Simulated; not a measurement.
# Fe2As: the cost of one run

Computed with an electronic-structure code (DFT PBE, scalar-relativistic, plane waves, PAW, unless a step's input says otherwise).

These runs use a low cutoff (300 eV) and a coarse mesh on purpose, to show what cheap settings give: their numbers aren't properties of the material.

### 1 The structure to begin with

The structure is tetragonal, space group P4/nmm (No. 129). The conventional cell has a = 3.627 Å, b = 3.627 Å, c = 5.973 Å, α = 90.00°, β = 90.00°, γ = 90.00°. Around Fe (site symmetry -4m2) lie 4 As at 2.41 Å and 8 Fe at 2.56 to 2.68 Å. Around Fe (site symmetry 4mm) lie 5 As at 2.42 to 2.59 Å and 4 Fe at 2.68 Å. As (site symmetry 4mm) is surrounded by 9 Fe at 2.41 to 2.59 Å.

Structure file:

```cif
data_structure
_symmetry_space_group_name_H-M 'P4/nmm:1'
_symmetry_Int_Tables_number 129
_cell_length_a 3.6270
_cell_length_b 3.6270
_cell_length_c 5.9730
_cell_angle_alpha 90.000
_cell_angle_beta 90.000
_cell_angle_gamma 90.000
_cell_volume 78.58
loop_
_atom_site_label
_atom_site_type_symbol
_atom_site_symmetry_multiplicity
_atom_site_Wyckoff_symbol
_atom_site_fract_x
_atom_site_fract_y
_atom_site_fract_z
_atom_site_occupancy
Fe1 Fe 2 a 0.00000 0.00000 0.00000 1
Fe2 Fe 2 c 0.00000 0.50000 0.33000 1
As1 As 2 c 0.00000 0.50000 0.73500 1
```

Starting moments: Fe 2.50 μB.

### 2 First run, at the start cell

Contents of input.yaml:

```yaml
crystal:
  lattice:
    - [3.627, 0.0, 0.0]
    - [0.0, 3.627, 0.0]
    - [0.0, 0.0, 5.973]
  atoms:
    - { symbol: Fe, position: [0.0, 0.0, 0.0], spin: 2.5 }
    - { symbol: Fe, position: [0.5, 0.5, 0.0], spin: 2.5 }
    - { symbol: Fe, position: [0.0, 0.5, 0.33], spin: 2.5 }
    - { symbol: Fe, position: [0.5, 0.0, 0.67], spin: 2.5 }
    - { symbol: As, position: [0.0, 0.5, 0.735] }
    - { symbol: As, position: [0.5, 0.0, 0.265] }
basis:
  ecutwfc: 300
  ecutrho_ratio: 4
kpoints:
  mp_grid: { grid: [6, 6, 4] }
hamiltonian:
  xc: pbe
scf:
  occupations: { method: gaussian, width: 0.05 }
output:
  forces: true
  stress: true
  eigenvalues: true
  populations: true
magnetization:
  spin_polarized: true
relax:
  f_tol: 0.01
  max_steps: 60
  cell: { stress_tol: 0.04 }
```

Launch:

```bash
> dft run input.yaml --threads 1 --pin off --max-ram 2560MiB --backend cpu --events-out ev --progress --plain --runs-dir out
```

**Question.** How long does this run take on 1 thread of Intel Xeon Platinum 8259CL at 2.50GHz (Skylake/Cascade Lake), shared host, and how much memory does it need?

About 11 min, with a peak of 0.53 GiB.
